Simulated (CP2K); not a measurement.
# Si2H4F2 (SMILES F[SiH](F)[SiH3]) at PM3

Aim: the vertical electron affinity of Si2H4F2 at PM3, from 2 runs. 

The calculation is run with CP2K 2026.2.

3 further runs of the same task are left out: 1 that didn't finish, 2 set aside as unsound or not needed.

**1. The molecule**

Si2H4F2: 8 atoms, total charge 0, spin state singlet. As SMILES, `F[SiH](F)[SiH3]`. The shape is that of a PBE0-D4/def2-TZVP optimisation.

Bond lengths: F1–Si2 1.593 Å, Si2–F3 1.593 Å, Si2–Si4 2.342 Å, Si2–H5 1.482 Å, Si4–H6 1.486 Å, Si4–H7 1.486 Å, Si4–H8 1.485 Å. Some angles: F1–Si2–F3 107.0°, F1–Si2–Si4 109.5°, F3–Si2–Si4 109.5°, F1–Si2–H5 107.3°, F3–Si2–H5 107.3°, Si4–Si2–H5 115.9°, Si2–Si4–H6 109.0°, Si2–Si4–H7 109.1°, Si2–Si4–H8 110.0°, H6–Si4–H7 109.2°.

**2. The energy at PM3**

molecule.xyz reads:

```xyz
8

F      0.971900    -1.046400     1.729500
Si     1.061800    -0.320500     0.314000
F      1.618700    -1.392500    -0.725000
Si    -1.075200     0.372800    -0.346900
H      2.081000     0.748800     0.431800
H     -1.595200     1.352300     0.642900
H     -0.983200     1.025300    -1.679300
H     -1.987700    -0.796800    -0.422700
```

job.inp reads:

```
&GLOBAL
    PROJECT job
    RUN_TYPE ENERGY
    PRINT_LEVEL MEDIUM
&END GLOBAL

&FORCE_EVAL
    METHOD QS
    &DFT
        CHARGE 0
        MULTIPLICITY 1
        &QS
            METHOD PM3
            EPS_DEFAULT 1.0E-10
            &SE
                &COULOMB
                    CUTOFF [angstrom] 50
                    RC_RANGE [angstrom] 0
                &END COULOMB
                &EXCHANGE
                    CUTOFF [angstrom] 50
                    RC_RANGE [angstrom] 0
                &END EXCHANGE
            &END SE
        &END QS
        &POISSON
            PERIODIC NONE
            POISSON_SOLVER ANALYTIC
        &END POISSON
        &SCF
            SCF_GUESS ATOMIC
            EPS_SCF 1.0E-06
            MAX_SCF 100
            ADDED_MOS 2
            &DIAGONALIZATION
                ALGORITHM STANDARD
            &END DIAGONALIZATION
            &MIXING
                METHOD DIRECT_P_MIXING
                ALPHA 0.4
            &END MIXING
        &END SCF
        &PRINT
            &MOMENTS
                PERIODIC F
                REFERENCE COM
                MAX_MOMENT 1
            &END MOMENTS
            &MO ON
                ENERGIES T
                OCCUPATION_NUMBERS T
                NDIGITS 6
                &EACH
                    QS_SCF 0
                &END EACH
                ADD_LAST NUMERIC
            &END MO
            &HIRSHFELD OFF
            &END HIRSHFELD
        &END PRINT
    &END DFT
    &SUBSYS
        &CELL
            ABC [angstrom] 20.1 18.7 19.4
            PERIODIC NONE
        &END CELL
        &TOPOLOGY
            COORD_FILE_NAME molecule.xyz
            COORD_FILE_FORMAT XYZ
            &CENTER_COORDINATES
            &END CENTER_COORDINATES
        &END TOPOLOGY
    &END SUBSYS
&END FORCE_EVAL
```

The run is started by

```
$ OMP_NUM_THREADS=1 cp2k.psmp -i job.inp -o job.out
```

Output:

```text
CP2K| version string:                                       CP2K version 2026.2
 CP2K| Input file name                                                   job.inp

 GLOBAL| Basis set file name                                           BASIS_SET
 GLOBAL| Potential file name                                           POTENTIAL
 GLOBAL| Coordinate file name                                       molecule.xyz
 GLOBAL| Method name                                                        CP2K
 GLOBAL| Project name                                                        job
 GLOBAL| Run type                                                         ENERGY
 GLOBAL| FFT library                                                       FFTW3
 GLOBAL| Diagonalization library                                       ScaLAPACK
 GLOBAL| Global print level                                               MEDIUM
 GLOBAL| Total number of message passing processes                             1
 GLOBAL| Number of threads for this process                                    1
 GLOBAL| CPU model name                                                  UNKNOWN

 CELL| Volume [angstrom^3]:                                          7291.878000
 CELL| Vector a [angstrom]:      20.100     0.000     0.000   |a| =    20.100000
 CELL| Vector b [angstrom]:       0.000    18.700     0.000   |b| =    18.700000
 CELL| Vector c [angstrom]:       0.000     0.000    19.400   |c| =    19.400000
 CELL| Angle (b,c), alpha [degree]:                                    90.000000
 CELL| Angle (a,c), beta  [degree]:                                    90.000000
 CELL| Angle (a,b), gamma [degree]:                                    90.000000
 CELL| Numerically orthorhombic:                                             YES
 CELL| Periodicity                                                          NONE

 GENERATE|  Preliminary Number of Bonds generated:                             0
 GENERATE|  Achieved consistency in connectivity generation.

                                   2008 - 2015

 SEMIEMPIRICAL|                             Coulomb Integral cutoff/taper values
 SEMIEMPIRICAL| Cutoff [a.u.]                                             94.486
 SEMIEMPIRICAL| Taper  [a.u.]                                             94.486
 SEMIEMPIRICAL| Range  [a.u.]                                              0.000

 SEMIEMPIRICAL|                            Exchange Integral cutoff/taper values
 SEMIEMPIRICAL| Cutoff [a.u.]                                             94.486
 SEMIEMPIRICAL| Taper  [a.u.]                                             94.486
 SEMIEMPIRICAL| Range  [a.u.]                                              0.000

 ATOMIC KIND INFORMATION

  1. Atomic kind: F                                     Number of atoms:       2

     Orbital Basis Set                                           Fluorine_STO-6G

       Number of orbital shell sets:                                           2
       Number of orbital shells:                                               2
       Number of primitive Cartesian functions:                               12
       Number of Cartesian basis functions:                                    4
       Number of spherical basis functions:                                    4
       Norm type:                                                              2

     AE Potential information for                                       Fluorine
       Gaussian exponent of the core charge distribution:               3.858025
       Electronic configuration (s p d ...):                       2   5   0   0

  2. Atomic kind: Si                                    Number of atoms:       2

     Orbital Basis Set                                            Silicon_STO-6G

       Number of orbital shell sets:                                           2
       Number of orbital shells:                                               2
       Number of primitive Cartesian functions:                               12
       Number of Cartesian basis functions:                                    4
       Number of spherical basis functions:                                    4
       Norm type:                                                              2

     AE Potential information for                                        Silicon
       Gaussian exponent of the core charge distribution:               1.623245
       Electronic configuration (s p d ...):                       2   2   0   0

  3. Atomic kind: H                                     Number of atoms:       4

     Orbital Basis Set                                           Hydrogen_STO-6G

       Number of orbital shell sets:                                           1
       Number of orbital shells:                                               1
       Number of primitive Cartesian functions:                                6
       Number of Cartesian basis functions:                                    1
       Number of spherical basis functions:                                    1
       Norm type:                                                              2

     AE Potential information for                                       Hydrogen
       Gaussian exponent of the core charge distribution:              12.500000
       Electronic configuration (s p d ...):                       1   0   0   0

 MOLECULE KIND INFORMATION

 All atoms are their own molecule, skipping detailed information

 TOTAL NUMBERS AND MAXIMUM NUMBERS

  Total number of            - Atomic kinds:                                   3
                             - Atoms:                                          8
                             - Shell sets:                                    12
                             - Shells:                                        12
                             - Primitive Cartesian functions:                 72
                             - Cartesian basis functions:                     20
                             - Spherical basis functions:                     20

  Maximum angular momentum of the orbital basis functions:                     1

 MODULE QUICKSTEP: ATOMIC COORDINATES IN ANGSTROM

   Atom Kind Element         X             Y             Z       Z(eff)     Mass
      1    1 F     9     10.975250      8.323700     11.404400   7.0000  18.9984
      2    2 Si   14     11.065150      9.049600      9.988900   4.0000  28.0855
      3    1 F     9     11.622050      7.977600      8.949900   7.0000  18.9984
      4    2 Si   14      8.928150      9.742900      9.328000   4.0000  28.0855
      5    3 H     1     12.084350     10.118900     10.106700   1.0000   1.0079
      6    3 H     1      8.408150     10.722400     10.317800   1.0000   1.0079
      7    3 H     1      9.020150     10.395400      7.995600   1.0000   1.0079
      8    3 H     1      8.015650      8.573300      9.252200   1.0000   1.0079

 SCF PARAMETERS         Density guess:                                    ATOMIC
                        --------------------------------------------------------
                        max_scf:                                             100
                        max_scf_history:                                       0
                        max_diis:                                              4
                        --------------------------------------------------------
                        eps_scf:                                        1.00E-06
                        eps_scf_history:                                0.00E+00
                        eps_diis:                                       1.00E-01
                        eps_eigval:                                     1.00E-05
                        --------------------------------------------------------
                        level_shift [a.u.]:                             0.000000
                        added MOs                                         2    0
                        --------------------------------------------------------
                        Mixing method:                           DIRECT_P_MIXING
                        --------------------------------------------------------
                        No outer SCF

 PW_GRID| Information for grid number                                          1
 PW_GRID| Cutoff [a.u.]                                                      1.0
 PW_GRID| spherical cutoff:                                                   NO
 PW_GRID|   Bounds   1             -9       8                Points:          18
 PW_GRID|   Bounds   2             -7       7                Points:          15
 PW_GRID|   Bounds   3             -9       8                Points:          18
 PW_GRID| Volume element (a.u.^3)   10.13         Volume (a.u.^3)     49208.0325
 PW_GRID| Grid span                                                    FULLSPACE

 POISSON| Solver                                                        ANALYTIC
 POISSON| Periodicity                                                       NONE

 Extrapolation method: initial_guess

 Number of electrons:                                                         26
 Number of occupied orbitals:                                                 13
 Number of molecular orbitals:                                                15

 Number of orbital functions:                                                 20
 Number of independent orbital functions:                                     20

 SCF WAVEFUNCTION OPTIMIZATION

  Step     Update method      Time    Convergence         Total energy    Change
  ------------------------------------------------------------------------------
     1 P_Mix/Diag. 0.40E+00    0.0     0.76098486       -36.6490434409 -3.66E+01
     2 P_Mix/Diag. 0.40E+00    0.0     0.46057424       -37.7817122528 -1.13E+00
     3 P_Mix/Diag. 0.40E+00    0.0     0.27835638       -38.5982216591 -8.17E-01
     4 P_Mix/Diag. 0.40E+00    0.0     0.16828272       -39.1445095549 -5.46E-01
     5 P_Mix/Diag. 0.40E+00    0.0     0.10183173       -39.4953132204 -3.51E-01
     6 P_Mix/Diag. 0.40E+00    0.0     0.06404176       -39.7152168059 -2.20E-01
     7 DIIS/Diag.  0.69E-02    0.0     0.06141660       -39.8510540220 -1.36E-01
     8 DIIS/Diag.  0.50E-03    0.0     0.00265224       -40.0622544309 -2.11E-01
     9 DIIS/Diag.  0.14E-02    0.0     0.00269063       -40.0622336883  2.07E-05
    10 DIIS/Diag.  0.80E-03    0.0     0.00174125       -40.0622541691 -2.05E-05
    11 DIIS/Diag.  0.99E-04    0.0     0.00019781       -40.0622586064 -4.44E-06
    12 DIIS/Diag.  0.24E-04    0.0     0.00005975       -40.0622586690 -6.26E-08
    13 DIIS/Diag.  0.78E-05    0.0     0.00002696       -40.0622586749 -5.91E-09
    14 DIIS/Diag.  0.53E-06    0.0     0.00000133       -40.0622586756 -7.18E-10
    15 DIIS/Diag.  0.20E-06    0.0     0.00000078       -40.0622586756 -5.63E-12

  *** SCF run converged in    15 steps ***

  Core-core repulsion energy [eV]:                           1243.81661258303188
  Core Hamiltonian energy [eV]:                             -1841.01046259611553
  Two-electron integral energy [eV]:                         -985.91129793861728
  Electronic energy [eV]:                                   -2333.96611156542394

  Total energy [eV]:                                        -1090.14949898239229

  Atomic reference energy [eV]:                              1082.98024102087038
  Heat of formation [kcal/mol]:                              -165.32702923972462

 MO| EIGENVALUES AND OCCUPATION NUMBERS
 MO|
 MO|  Index      Eigenvalue [a.u.]        Eigenvalue [eV]             Occupation
 MO|      1              -0.815124             -22.180645               2.000000
 MO|      2              -0.775543             -21.103598               2.000000
 MO|      3              -0.643359             -17.506684               2.000000
 MO|      4              -0.636023             -17.307077               2.000000
 MO|      5              -0.603112             -16.411514               2.000000
 MO|      6              -0.591858             -16.105271               2.000000
 MO|      7              -0.576569             -15.689240               2.000000
 MO|      8              -0.572209             -15.570596               2.000000
 MO|      9              -0.559747             -15.231497               2.000000
 MO|     10              -0.463716             -12.618354               2.000000
 MO|     11              -0.439586             -11.961742               2.000000
 MO|     12              -0.422667             -11.501355               2.000000
 MO|     13              -0.352351              -9.587963               2.000000
 MO|     14              -0.054111              -1.472433               0.000000
 MO|     15               0.033247               0.904685               0.000000
 MO| Sum:                                                              26.000000
 MO| E(Fermi):           -0.352351 a.u.         -9.587963 eV
 MO| Band gap:            0.298240 a.u.          8.115531 eV

 POPULATION ANALYSIS

  # Atom   Element   Kind        Atomic population                    Net charge
       1      F         1                 7.287496                     -0.287496
       3      F         1                 7.287515                     -0.287515
       2      Si        2                 3.223772                      0.776228
       4      Si        2                 3.704329                      0.295671
       5      H         3                 1.151115                     -0.151115
       6      H         3                 1.115996                     -0.115996
       7      H         3                 1.115995                     -0.115995
       8      H         3                 1.113782                     -0.113782
 # Total charge                          26.000000                      0.000000

 SE_DIPOLE| Dipole type                                             non-periodic
 SE_DIPOLE| Moment [a.u.]           0.16147839      -0.48300352       0.11055884
 SE_DIPOLE| Moment [Debye]          0.41043708      -1.22767239       0.28101252
 SE_DIPOLE| Derivative [a.u.]       0.00000000       0.00000000       0.00000000

 ENERGY| Total FORCE_EVAL ( QS ) energy [hartree]            -40.062258675599558

 MEMORY| Estimated peak process memory [MiB]                                 138

 -------------------------------------------------------------------------------
 ----                             MULTIGRID INFO                            ----
 -------------------------------------------------------------------------------
 total grid count     :           930              cutoff [a.u.]            1.00

 -------------------------------------------------------------------------------
 -                                                                             -
 -                                T I M I N G                                  -
 -                                                                             -
 -------------------------------------------------------------------------------
 SUBROUTINE                       CALLS  ASD         SELF TIME        TOTAL TIME
                                MAXIMUM       AVERAGE  MAXIMUM  AVERAGE  MAXIMUM
 CP2K                                 1  1.0    0.003    0.003    0.032    0.032
 qs_energies                          1  2.0    0.000    0.000    0.024    0.024
 scf_env_do_scf                       1  3.0    0.000    0.000    0.022    0.022
 scf_env_do_scf_inner_loop           15  4.0    0.001    0.001    0.022    0.022
 qs_scf_new_mos                      15  5.0    0.000    0.000    0.016    0.016
 calculate_dm_sparse                 15  6.0    0.000    0.000    0.010    0.010
 cp_dbcsr_plus_fm_fm_t               15  7.0    0.000    0.000    0.009    0.009
 dbcsr_multiply_generic              15  8.0    0.001    0.001    0.007    0.007
 qs_ks_update_qs_env                 15  5.0    0.000    0.000    0.004    0.004
 rebuild_ks_matrix                   15  6.0    0.000    0.000    0.004    0.004
 build_se_fock_matrix                15  7.0    0.000    0.000    0.004    0.004
 make_m2s                            30  9.0    0.000    0.000    0.004    0.004
 qs_init_subsys                       1  2.0    0.001    0.001    0.003    0.003
 build_fock_matrix_coulomb           15  8.0    0.001    0.001    0.003    0.003
 dbcsr_finalize                     268 10.1    0.001    0.001    0.002    0.002
 -------------------------------------------------------------------------------

 -------------------------------------------------------------------------------
```

Wall time 0.28 s (1 thread of Arm Neoverse V1, shared host).

(Part 1 of 2 ends here.)
